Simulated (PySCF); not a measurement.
# C8H8S: a tour of settings

Which settings matter for C8H8S (`S[C@]12[C@H]3[C@@H]4C5[C@H]3[C@H]1[C@@H]5[C@@H]42`), and how do bad ones show?

The runs use PySCF 2.14.0, with density-fitted response routines of our own; the level of theory stands in each step. All values are computed, except where a source is named. Atoms count from 0, in the outputs and in this text.

**1. The molecule as given**

17 atoms, charge 0, multiplicity 1; geometry from: GFN2-xTB.

Bonds of the start (Å): S0–C1 1.80, C1–C2 1.55, C2–C3 1.54, C3–C4 1.54, C4–C5 1.54, C5–C6 1.54, C6–C7 1.54, C7–C8 1.54, C6–C1 1.55, C8–C1 1.54, C5–C2 1.54, C8–C3 1.54, C7–C4 1.54, S0–H9 1.33, C2–H10 1.08, C3–H11 1.08, C4–H12 1.08, C5–H13 1.08, C6–H14 1.08, C7–H15 1.08, C8–H16 1.08.

**2. Nuclear shieldings: PBE0/pcSseg-1**

What the job is given:

```
{"job": {"kind": "nmr", "xc": "PBE0", "basis": "pcSseg-1"}, "charge": 0, "multiplicity": 1}
S      2.698677    -0.625103    -0.831315
C      1.012214    -0.253037    -0.335391
C      0.340180     1.139545    -0.387761
C     -0.902117     0.502081    -1.043578
C     -1.510181     0.254321     0.353625
C     -0.263329     0.885520     1.009608
C      0.406738    -0.503344     1.065948
C     -0.835808    -1.133426     0.403705
C     -0.230650    -0.886330    -0.994087
H      3.261543     0.175589     0.071893
H      0.822446     2.054076    -0.710967
H     -1.428604     0.907022    -1.898783
H     -2.535012     0.461230     0.635039
H     -0.273745     1.602650     1.821476
H      0.942885    -0.912431     1.913548
H     -1.309085    -2.053798     0.722324
H     -0.203149    -1.602535    -1.805193
```

Method: GIAO PBE0/pcSseg-1 NMR shielding, non-relativistic, gas phase.

Command:

```console
> OMP_NUM_THREADS=1 python probes_run.py task.json out
```

One launch serves the whole session: the jobs run in the order shown.

The log of the run:

```text
coarse grid: 15272 points
cycle   1  E = -707.0144908001  dE =  2.068e+00  |g| = 3.325e-01  |ddm| = 4.320e+00
cycle   2  E = -707.0086438638  dE =  5.847e-03  |g| = 4.012e-01  |ddm| = 9.847e-01
cycle   3  E = -707.0472207160  dE = -3.858e-02  |g| = 6.131e-02  |ddm| = 5.185e-01
cycle   4  E = -707.0479155102  dE = -6.948e-04  |g| = 2.462e-02  |ddm| = 9.859e-02
cycle   5  E = -707.0480422908  dE = -1.268e-04  |g| = 7.507e-03  |ddm| = 3.420e-02
cycle   6  E = -707.0480537681  dE = -1.148e-05  |g| = 3.017e-03  |ddm| = 1.142e-02
cycle   7  E = -707.0480559302  dE = -2.162e-06  |g| = 1.950e-04  |ddm| = 3.462e-03
final grid: 144392 points
cycle   8  E = -707.1100689012  dE = -6.260e-05  |g| = 1.021e-02  |ddm| = 9.165e-02
cycle   9  E = -707.1100353546  dE =  3.355e-05  |g| = 1.584e-02  |ddm| = 3.273e-02
cycle  10  E = -707.1100947669  dE = -5.941e-05  |g| = 7.017e-04  |ddm| = 1.898e-02
cycle  11  E = -707.1100948495  dE = -8.262e-08  |g| = 3.453e-04  |ddm| = 1.031e-03
cycle  12  E = -707.1100948781  dE = -2.856e-08  |g| = 5.519e-05  |ddm| = 4.060e-04
cycle  13  E = -707.1100948787  dE = -6.135e-10  |g| = 1.665e-05  |ddm| = 7.086e-05
converged SCF energy = -707.1100948787

GIAO shielding tensors (ppm)
atom      isotropic    diamagn.    paramagn.     s11        s22        s33       span
  0 S      549.794    1053.228    -503.434    379.551    492.691    777.140    397.589
  1 C      127.364     245.669    -118.305    113.580    129.997    138.516     24.936
  2 C      132.790     235.149    -102.359    108.318    130.250    159.802     51.483
  3 C      144.891     239.046     -94.154    120.302    154.163    160.208     39.906
  4 C      140.767     240.601     -99.834    113.934    153.805    154.561     40.627
  5 C      145.788     238.650     -92.862    122.756    152.964    161.644     38.888
  6 C      132.848     235.159    -102.311    108.334    130.338    159.872     51.538
  7 C      144.903     239.000     -94.097    120.314    154.231    160.165     39.852
  8 C      140.004     234.710     -94.706    113.525    145.528    160.960     47.435
  9 H       29.819      28.449       1.370     23.106     27.957     38.395     15.289
 10 H       28.123      30.928      -2.805     26.673     27.816     29.880      3.207
 11 H       27.869      30.380      -2.511     26.251     26.710     30.647      4.397
 12 H       27.767      30.890      -3.123     26.557     26.613     30.129      3.572
 13 H       27.988      30.343      -2.355     26.247     26.944     30.775      4.528
 14 H       28.133      30.932      -2.800     26.676     27.832     29.891      3.215
 15 H       27.869      30.371      -2.502     26.246     26.714     30.647      4.401
 16 H       27.994      30.485      -2.491     26.162     27.466     30.355      4.193
```

It took 50 s on 1 thread of Intel Xeon Platinum 8488C, shared host; peak memory 0.9 GiB.

Shifts follow as δ = σ(reference) − σ, with reference shieldings (ppm) from runs at the same level and on the same kind of geometry: ¹H TMS 31.72, ¹³C TMS 186.9, ³³S CS2 504. The references are single molecules in the gas phase. Atoms listed in one row are averaged.

```csv
atoms,environment,σ (ppm),δ (ppm),δ scaled to CDCl3
C1,fully substituted sp3 carbon bonded to S,127.4,59.6,51.8
"C2, C6, C8",sp3 CH in a ring,135.2,51.7,48.6
C4,sp3 CH in a ring,140.8,46.2,43.1
"C3, C5, C7",sp3 CH in a ring,145.2,41.7,38.8
H12,hydrogen on an sp3 CH in a ring,27.77,3.95,3.83
"H11, H13, H15",hydrogen on an sp3 CH in a ring,27.91,3.81,3.70
"H10, H14, H16",hydrogen on an sp3 CH in a ring,28.08,3.63,3.53
H9,hydrogen on a thiol sulfur,29.82,1.90,–
S0,thiol sulfur,550,-46,–
```

The scaled column applies a straight-line fit of computed shieldings to shifts measured in CDCl3, with any fitted terms for Cl, Br or S neighbours (root-mean-square error 0.16 ppm for H, 1.9 ppm for C).

Charges from the same density, by scheme (e):

```csv
atoms,Mulliken,IAO,Hirshfeld,ESP fit
S0,-0.03,-0.06,-0.07,-0.29
C1,-0.39,-0.08,0.00,-0.29
"C2, C6, C8",0.03,-0.14,-0.04,0.29
"C3, C5, C7",-0.08,-0.13,-0.03,-0.39
C4,-0.06,-0.13,-0.03,0.24
```

Mayer bond orders: S0–C1 1.05, C1–C2 0.90, C2–C3 0.94, C3–C4 0.95, C4–C5 0.95, C5–C6 0.94, C6–C7 0.94, C7–C8 0.94, C6–C1 0.90, C8–C1 0.93, C5–C2 0.94, C8–C3 0.94, C7–C4 0.95.

Ring of atoms C1, C2, C3, C8: NICS(0) 13.4, NICS(1) 12.1, NICS(1)zz 19.1 ppm (means of both faces; NICS(1) differs between them: 2.4 and 21.8). The ring holds saturated atoms, so no π current runs round it: these values come from its σ bonds, any local π bonds and neighbouring rings, and say nothing of aromaticity.

The two faces differ (NICS(1)zz 8.5 and 29.6 ppm, in the same order).

In rings of three or four atoms NICS is ruled by the nearby σ bonds, so it says little on aromaticity.

Ring of atoms C1, C2, C5, C6: NICS(0) 12.4, NICS(1) 12.0, NICS(1)zz 18.4 ppm (means of both faces; NICS(1) differs between them: 21.9 and 2.1). The ring holds saturated atoms, so no π current runs round it: these values come from its σ bonds, any local π bonds and neighbouring rings, and say nothing of aromaticity.

The two faces differ (NICS(1)zz 29.3 and 7.6 ppm, in the same order).

In rings of three or four atoms NICS is ruled by the nearby σ bonds, so it says little on aromaticity.

Ring of atoms C1, C6, C7, C8: NICS(0) 13.4, NICS(1) 12.1, NICS(1)zz 19.1 ppm (means of both faces; NICS(1) differs between them: 2.4 and 21.8). The ring holds saturated atoms, so no π current runs round it: these values come from its σ bonds, any local π bonds and neighbouring rings, and say nothing of aromaticity.

The two faces differ (NICS(1)zz 8.5 and 29.6 ppm, in the same order).

In rings of three or four atoms NICS is ruled by the nearby σ bonds, so it says little on aromaticity.

**3. Ultraviolet spectrum: PBE0/def2-SVPD**

The job, as its differences from that of step 2:

```diff
@@ -1,2 +1,2 @@
-{"job": {"kind": "nmr", "xc": "PBE0", "basis": "pcSseg-1"}, "charge": 0, "multiplicity": 1}
+{"job": {"kind": "uv", "xc": "PBE0", "basis": "def2-SVPD", "nstates": 6, "ntriplets": 2}, "charge": 0, "multiplicity": 1}
 S      2.698677    -0.625103    -0.831315
```

Level: TDDFT PBE0/def2-SVPD, vertical, gas phase, core orbitals frozen in the response.

The log of the run:

```text
coarse grid: 15272 points
cycle   1  E = -706.7302794260  dE =  1.978e+00  |g| = 3.179e-01  |ddm| = 3.694e+01
cycle   2  E = -706.7235923094  dE =  6.687e-03  |g| = 3.903e-01  |ddm| = 4.364e+00
cycle   3  E = -706.7613730729  dE = -3.778e-02  |g| = 5.725e-02  |ddm| = 4.074e+00
cycle   4  E = -706.7619787587  dE = -6.057e-04  |g| = 2.411e-02  |ddm| = 7.687e-01
cycle   5  E = -706.7621195801  dE = -1.408e-04  |g| = 7.902e-03  |ddm| = 1.889e-01
cycle   6  E = -706.7621340078  dE = -1.443e-05  |g| = 2.370e-03  |ddm| = 7.348e-02
cycle   7  E = -706.7621354908  dE = -1.483e-06  |g| = 2.152e-04  |ddm| = 5.096e-02
final grid: 144392 points
cycle   8  E = -706.8497561089  dE = -5.727e-05  |g| = 9.828e-03  |ddm| = 8.529e-01
cycle   9  E = -706.8497244801  dE =  3.163e-05  |g| = 1.509e-02  |ddm| = 1.514e-01
cycle  10  E = -706.8497811521  dE = -5.667e-05  |g| = 7.843e-04  |ddm| = 8.620e-02
cycle  11  E = -706.8497812699  dE = -1.178e-07  |g| = 3.492e-04  |ddm| = 2.028e-02
cycle  12  E = -706.8497813005  dE = -3.063e-08  |g| = 6.247e-05  |ddm| = 3.326e-03
cycle  13  E = -706.8497813014  dE = -8.595e-10  |g| = 2.259e-05  |ddm| = 6.200e-04
converged SCF energy = -706.8497813014

Static polarisability (au): isotropic 95.259, principal 87.149 87.619 111.009

Singlet excitations
state   eV       nm        f      main configurations
  1   5.3497    231.8   0.01019   H->L 0.93
  2   6.0238    205.8   0.02239   H->L+1 0.71, H->L+4 0.17
  3   6.3276    195.9   0.00039   H->L+2 0.81, H->L+4 0.13
  4   6.4955    190.9   0.01095   H->L+4 0.65, H->L+1 0.24
  5   6.5156    190.3   0.00403   H->L+3 0.87, H-1->L 0.09
  6   6.7765    183.0   0.01109   H-1->L 0.81

Triplet excitations (Tamm-Dancoff, eV): 4.9605 5.6741
```

Run time: 69 s. Hardware: 1 thread of Intel Xeon Platinum 8488C, shared host; peak memory 1 GiB.

The orbitals next to the gap, with their largest atomic shares:

```csv
orbital,eV,atoms
HOMO−3,-7.77,"C4 15 %, C7 14 %, C3 14 %"
HOMO−2,-7.73,"C5 13 %, C4 11 %, C3 10 %"
HOMO−1,-7.61,"S0 17 %, C5 12 %, C1 12 %"
HOMO,-6.54,"S0 60 %, C1 11 %, C2 7 %"
LUMO,0.27,"S0 44 %, H9 16 %, H16 5 %"
LUMO+1,0.67,"S0 22 %, C4 9 %, H12 7 %"
LUMO+2,0.88,"S0 18 %, C5 12 %, H13 9 %"
```

With each of the 6 states as a Gaussian band of 0.4 eV half-width at 1/e, the curve within the window shown has maxima at 199 nm (ε 1,200) L/(mol cm). Beyond the last state computed it falls off for lack of states. The curve at chosen wavelengths:

```
 nm  ε (L/mol/cm)
175           334
178           536
182           811
185           972
189          1094
192          1133
195          1152
199          1166
202          1157
206          1089
209           994
212           875
216           719
219           627
223           549
226           515
229           490
233           450
236           409
240           339
243           282
246           225
250           157
253           115
257            72
260            49
```

Ground-state properties from the same run:

```csv
property,computed
dipole moment (D),1.89
polarisability (Å³),14.12
HOMO–LUMO gap (eV),6.81
−ε(HOMO) (eV),6.54
```

**4. NMR shieldings: BP86/3-21G in methanol**

The job, as its differences from that of step 3:

```diff
@@ -1,2 +1,2 @@
-{"job": {"kind": "uv", "xc": "PBE0", "basis": "def2-SVPD", "nstates": 6, "ntriplets": 2}, "charge": 0, "multiplicity": 1}
+{"job": {"kind": "nmr", "xc": "BP86", "basis": "3-21G", "solvent": "methanol", "pop": false, "scf": {"aux": "def2-qzvpp-jkfit", "conv": 1e-07}}, "charge": 0, "multiplicity": 1}
 S      2.698677    -0.625103    -0.831315
```

Level: GIAO BP86/3-21G NMR shielding, non-relativistic, IEF-PCM methanol.

The log of the run:

```text
final grid: 144392 points
cycle   1  E = -703.9922751523  dE =  1.289e+00  |g| = 3.693e-01  |ddm| = 7.329e+00
cycle   2  E = -703.9724013542  dE =  1.987e-02  |g| = 4.709e-01  |ddm| = 1.537e+00
cycle   3  E = -704.0318199523  dE = -5.942e-02  |g| = 5.666e-02  |ddm| = 1.125e+00
cycle   4  E = -704.0326282233  dE = -8.083e-04  |g| = 2.202e-02  |ddm| = 1.882e-01
cycle   5  E = -704.0327681054  dE = -1.399e-04  |g| = 3.857e-03  |ddm| = 3.916e-02
cycle   6  E = -704.0327711006  dE = -2.995e-06  |g| = 2.034e-03  |ddm| = 9.062e-03
cycle   7  E = -704.0327721983  dE = -1.098e-06  |g| = 1.938e-04  |ddm| = 2.973e-03
cycle   8  E = -704.0327721777  dE =  2.062e-08  |g| = 1.115e-04  |ddm| = 5.073e-04
converged SCF energy = -704.0327721777

GIAO shielding tensors (ppm)
atom      isotropic    diamagn.    paramagn.     s11        s22        s33       span
  0 S      647.893    1050.111    -402.218    544.605    593.999    805.073    260.468
  1 C      145.961     238.829     -92.868    137.573    146.630    153.679     16.107
  2 C      152.756     234.632     -81.876    128.202    151.961    178.105     49.902
  3 C      163.307     237.403     -74.096    139.946    172.082    177.893     37.947
  4 C      160.500     239.936     -79.436    135.219    172.711    173.570     38.351
  5 C      163.691     235.698     -72.007    141.047    170.750    179.277     38.229
  6 C      152.795     234.574     -81.779    128.203    152.009    178.174     49.971
  7 C      163.333     237.341     -74.008    140.002    172.131    177.866     37.863
  8 C      158.503     235.029     -76.526    133.193    163.032    179.284     46.091
  9 H       31.076      28.212       2.863     23.728     30.088     39.411     15.683
 10 H       28.993      30.221      -1.228     27.182     28.578     31.218      4.036
 11 H       28.878      30.998      -2.120     26.990     27.418     32.227      5.238
 12 H       28.819      31.959      -3.140     27.287     27.361     31.811      4.524
 13 H       28.926      30.521      -1.595     26.888     27.631     32.259      5.371
 14 H       28.998      30.211      -1.213     27.181     28.590     31.222      4.042
 15 H       28.879      30.976      -2.097     26.987     27.420     32.230      5.243
 16 H       28.926      30.033      -1.107     26.713     28.341     31.723      5.010
```

Run time: 18 s. Hardware: 1 thread of Intel Xeon Platinum 8488C, shared host; peak memory 0.68 GiB.

Key values: σ C1 146.0, C2 154.7, C4 160.5, C3 163.4, H12 28.82, H11 28.89 ppm (means over like atoms).

**5. Indirect couplings: HCTH407/pcX-1**

The job, as its differences from that of step 4:

```diff
@@ -1,2 +1,2 @@
-{"job": {"kind": "nmr", "xc": "BP86", "basis": "3-21G", "solvent": "methanol", "pop": false, "scf": {"aux": "def2-qzvpp-jkfit", "conv": 1e-07}}, "charge": 0, "multiplicity": 1}
+{"job": {"kind": "j", "xc": "HCTH407", "basis": "pcX-1", "grid": 0, "scf": {"max_cycle": 93}}, "charge": 0, "multiplicity": 1}
 S      2.698677    -0.625103    -0.831315
```

With the program's defaults for keys left out, this is: HCTH407/pcX-1.

The log of the run:

```text
KeyError: 'Element h (Z=1) not found in basis pcX-1 version 1'
```

Run time: 0.02 s. Hardware: 1 thread of Intel Xeon Platinum 8488C, shared host.

Diagnosis: The basis pcX-1 has no functions for an element of the molecule, so the input was refused before any integral. The remedy is to choose a basis that covers all elements.

(Continued in part 2 of 2.)
